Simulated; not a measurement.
# CH6Cl2Si2, SMILES C[Si]([SiH3])(Cl)Cl: a single point in a Gaussian basis

Program: an electronic-structure code, Python API.

Interactive session:
```pycon
>>> import dft as az
>>> geometry_ang = [
...     ("C", (-1.6039, 0.1697, 0.3284)),
...     ("Si", (-0.0907, 0.4894, -0.6181)),
...     ("Si", (1.5939, -0.7166, 0.3002)),
...     ("Cl", (-0.3046, 0.0047, -2.5887)),
...     ("Cl", (0.3374, 2.4916, -0.6613)),
...     ("H", (-1.9437, -0.8249, 0.3063)),
...     ("H", (-1.5285, 0.5232, 1.3671)),
...     ("H", (-2.4418, 0.8029, -0.1223)),
...     ("H", (1.8385, -0.3073, 1.7769)),
...     ("H", (2.9113, -0.5176, -0.3912)),
...     ("H", (1.2975, -2.1721, 0.3234)),
... ]
>>> geometry = az.Crystal.molecule()
>>> for symbol, xyz in geometry_ang:
...     geometry = geometry.atom(symbol, xyz)
...
>>> calc = geometry.calculation()
>>> calc = calc.basis(gaussian="cc-pVDZ")
>>> calc = calc.functional("pbe0")
>>> print(calc.to_yaml())
crystal:
  periodic: [false, false, false]
  atoms:
    - { symbol: C, position_ang: [-1.6039, 0.1697, 0.3284] }
    - { symbol: Si, position_ang: [-0.0907, 0.4894, -0.6181] }
    - { symbol: Si, position_ang: [1.5939, -0.7166, 0.3002] }
    - { symbol: Cl, position_ang: [-0.3046, 0.0047, -2.5887] }
    - { symbol: Cl, position_ang: [0.3374, 2.4916, -0.6613] }
    - { symbol: H, position_ang: [-1.9437, -0.8249, 0.3063] }
    - { symbol: H, position_ang: [-1.5285, 0.5232, 1.3671] }
    - { symbol: H, position_ang: [-2.4418, 0.8029, -0.1223] }
    - { symbol: H, position_ang: [1.8385, -0.3073, 1.7769] }
    - { symbol: H, position_ang: [2.9113, -0.5176, -0.3912] }
    - { symbol: H, position_ang: [1.2975, -2.1721, 0.3234] }
basis:
  gaussian:
    orbitals: cc-pVDZ
hamiltonian:
  xc: pbe0
>>> rep = calc.session().plan(threads=1).execute().report

>>> print("reference energy %16.6f eV" % rep["reference_energy_ev"])
reference energy    -41922.168712 eV
>>> print("total energy     %16.6f eV" % rep["free_energy_ev"])
total energy        -41922.168712 eV
>>> print("occupied orbitals outside the frozen core (up, down):", rep["n_occupied"], " frozen:", rep["n_frozen"], " virtual:", rep["n_virtual"])
occupied orbitals outside the frozen core (up, down): [37, 37]  frozen: 0  virtual: [79, 79]
```

Total energies depend on the basis set; only differences at equal settings carry meaning. The geometry is a force-field or estimated start, not a minimum of this method, and the basis set is short of its limit. Timing: 7.1 s on 1 thread of Arm Neoverse V1, with other jobs on the host, peak memory 0.34 GiB.

(Lines on the test bed's own set-up are left out of the output.)
